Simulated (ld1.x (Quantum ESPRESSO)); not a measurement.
# Pseudopotential generation for Tm: PAW, PBE, part 2 of 2

Task: generate the file, and judge it by its errors in other configurations, its logarithmic derivatives, its ghosts and its cutoff.

ld1.x (Quantum ESPRESSO) 7.5; PBE, scalar-relativistic. The steps go on from the part before.

## 3. Transferability test

Contents of Tm.test.in:

```
 &input
   title='Tm', zed=69., rel=1, dft='PBE', iswitch=2,
   config='[Xe] 4f13 5d0 6s2 6p0'
 /
 &test
   file_pseudo='Tm.UPF', nconf=8,
   configts(1)='4f13 5s2 5p6 5d0 6s2 6p0',
   configts(2)='4f13 5s2 5p6 5d0 6s1 6p0',
   configts(3)='4f13 5s2 5p6 5d0 6s0 6p0',
   configts(4)='4f12 5s2 5p6 5d0 6s0 6p0',
   configts(5)='4f12 5s2 5p6 5d1 6s1 6p0',
   configts(6)='4f11 5s2 5p6 5d0 6s0 6p0',
   configts(7)='4f13 5s1 5p6 5d0 6s2 6p0',
   configts(8)='4f13 5s2 5p6 5d0 6s1.5 6p0'
 /
```

Launch:

```sh
ld1.x < Tm.test.in > Tm.test.out
```

Tm.test.out, the pseudopotential blocks, cut to the lines that bear on the results:

```text
     ---------------------- Testing the pseudopotential ----------------------

     Tm
     scalar relativistic calculation

     atomic number is 69.00   valence charge is 23.00
     dft =SLA  PW   PBX  PBC   lsd =0 sic =0 latt =0  beta=0.20 tr2=1.0E-14
     mesh =1269 r(mesh) = 101.07810 xmin = -7.00 dx = 0.01250

     n l     nl             e AE (Ry)        e PS (Ry)    De AE-PS (Ry)
     4 3     4F   1(13.00)       -0.22716       -0.22756        0.00040
     1 0     5S   1( 2.00)       -3.92295       -3.92317        0.00022
     2 1     5P   1( 6.00)       -1.97713       -1.97739        0.00025
     3 2     5D   1( 0.00)       -0.05795       -0.05807        0.00012
     2 0     6S   1( 2.00)       -0.28474       -0.28482        0.00007
     3 1     6P   1( 0.00)       -0.08229       -0.08234        0.00005

     eps = 3.7E-15  iter = 23

     Etot =  -27134.947358 Ry,  -13567.473679 Ha, -369189.766667 eV
     Etotps =  -946.593036 Ry,    -473.296518 Ha,  -12879.054354 eV

     Ekin =     801.429302 Ry,     400.714651 Ha,   10904.001146 eV
     Encl =   -1602.028001 Ry,    -801.014001 Ha,  -21796.701359 eV
     Ehrt =     424.285408 Ry,     212.142704 Ha,    5772.697056 eV
     Ecxc =    -570.279744 Ry,    -285.139872 Ha,   -7759.051197 eV
     (Ecc =    -113.434505 Ry,     -56.717252 Ha,   -1543.355062 eV)

     ---------------------- End of pseudopotential test ----------------------

     ---------------------- Testing the pseudopotential ----------------------

     Tm
     [...]
     n l     nl             e AE (Ry)        e PS (Ry)    De AE-PS (Ry)
     4 3     4F   1(13.00)       -0.71642       -0.71041       -0.00601  !
     1 0     5S   1( 2.00)       -4.41771       -4.41857        0.00086
     2 1     5P   1( 6.00)       -2.47088       -2.46911       -0.00178
     3 2     5D   1( 0.00)       -0.48238       -0.48180       -0.00058
     2 0     6S   1( 1.00)       -0.67366       -0.67418        0.00053
     3 1     6P   1( 0.00)       -0.40459       -0.40541        0.00083

     eps = 8.7E-16  iter = 39

     Etot =  -27134.472785 Ry,  -13567.236393 Ha, -369183.309770 eV
     Etotps =  -946.118067 Ry,    -473.059033 Ha,  -12872.592073 eV
     dEtot_ae =       0.474573 Ry
     dEtot_ps =       0.474969 Ry,   Delta E=      -0.000396 Ry

     [...]
     ---------------------- End of pseudopotential test ----------------------
```

6 tests gave no usable energy difference (4f13 5s2 5p6 5d0 6s0 6p0; 4f12 5s2 5p6 5d0 6s0 6p0; 4f12 5s2 5p6 5d1 6s1 6p0; 4f11 5s2 5p6 5d0 6s0 6p0; others); the test run stopped with "negative rho".

Excitation and ionisation energies from 4f13 5s2 5p6 5d0 6s2 6p0, with the error of the potential.

| valence configuration | charge | ΔE all-electron (eV) | error AE − PS (meV) |
| --- | --- | --- | --- |
| 4f13 5s2 5p6 5d0 6s1 6p0 | +1 | 6.457 | -5.4 |

## 4. Scattering by logarithmic derivatives

Taken from the files of the generation run. The phase is arctan(r·u′/u) with u = r·R, unwrapped, with energies in Ry. A pole is an energy at which the radial function vanishes at the test radius. The pseudo phase is shifted by a multiple of π to meet the all-electron one at the reference energy. Levels narrower than the energy grid can be missing from the poles. Left out: s, p, where the overlap operator is not positive , so their phases aren't trusted. The last column is the largest difference on the grid between −1 and +1 Ry.

| channel | radius (bohr) | reference (Ry) | poles AE | poles PS | window around the reference with phases within 0.05 rad (Ry) | largest difference near zero (rad) |
| --- | --- | --- | --- | --- | --- | --- |
| d | 3.31 | -0.06 | 0.46, 4.33 | 0.46, 4.39 | the whole range | 0.001 |
| f | 3.31 | -0.23 | -0.21, 2.83 | -0.21, 2.83 | the whole range | 0.001 |

Phases (rad) along the scan:

| E (Ry) | d AE | d PS | f AE | f PS |
| --- | --- | --- | --- | --- |
| -6.00 | 1.447 | 1.447 | 1.453 | 1.453 |
| -5.48 | 1.441 | 1.441 | 1.448 | 1.448 |
| -4.96 | 1.435 | 1.435 | 1.443 | 1.443 |
| -4.44 | 1.427 | 1.427 | 1.436 | 1.436 |
| -3.92 | 1.417 | 1.417 | 1.429 | 1.429 |
| -3.40 | 1.406 | 1.406 | 1.420 | 1.420 |
| -2.88 | 1.391 | 1.391 | 1.410 | 1.410 |
| -2.36 | 1.371 | 1.371 | 1.396 | 1.396 |
| -1.84 | 1.343 | 1.343 | 1.379 | 1.379 |
| -1.32 | 1.297 | 1.297 | 1.356 | 1.356 |
| -0.80 | 1.198 | 1.198 | 1.320 | 1.320 |
| -0.28 | 0.735 | 0.735 | 1.164 | 1.163 |
| 0.24 | -1.397 | -1.397 | -1.938 | -1.938 |
| 0.76 | -1.698 | -1.698 | -2.169 | -2.169 |
| 1.28 | -1.889 | -1.889 | -3.162 | -3.162 |
| 1.80 | -2.387 | -2.385 | -4.327 | -4.327 |
| 2.32 | -3.977 | -3.969 | -4.598 | -4.598 |
| 2.84 | -4.457 | -4.453 | -4.714 | -4.714 |
| 3.36 | -4.598 | -4.594 | -4.802 | -4.802 |
| 3.88 | -4.669 | -4.665 | -4.913 | -4.912 |
| 4.40 | -4.718 | -4.713 | -5.195 | -5.188 |
| 4.92 | -4.761 | -4.754 | -6.825 | -6.785 |

## 5. Plane-wave convergence, by spherical Bessel functions

A separate test, outside the generator: the pseudo-atom's Hamiltonian at the reference potential is diagonalised in spherical Bessel functions j_l(qr) that vanish at 20 bohr, with q² up to the cutoff.

No cutoffs are read. The overlap operator is not positive in s, p (lowest eigenvalue -0.762), so the test is not defined there. The ghost test is not conclusive.

## 6. Outcome

The summary covers parts 1 to 2.

```
                                                quantity                                                      value
                                                 cutoffs                                             not determined
                                            bound ghosts                                             not determined
                            largest test error (AE − PS)  -5.4 meV, for 4f13 5s2 5p6 5d0 6s1 6p0 (6 tests unsolved)
largest phase difference near zero energy, channels read                                                  0.001 rad
         lowest eigenvalue of the overlap (Bessel basis)                                                 -0.762 (p)
```

The overlap operator is not positive definite in s, p, so a plane-wave run would break down once the basis is large enough. The worst unpolarised test, 4f13 5s2 5p6 5d0 6s1 6p0, is off by 5.4 meV on 6.5 eV; by total energies transferability rates as good where solved. The test run broke off, so later configurations gave nothing; the verdict rests on few tests. No cutoffs are read. Ghosts could not be judged. All of this concerns the isolated atom, not yet a solid.

Time and hardware: the run behind this took 3.4 s (wall time) on one thread of Intel Xeon at 2.6 GHz. The machine was shared with other jobs.
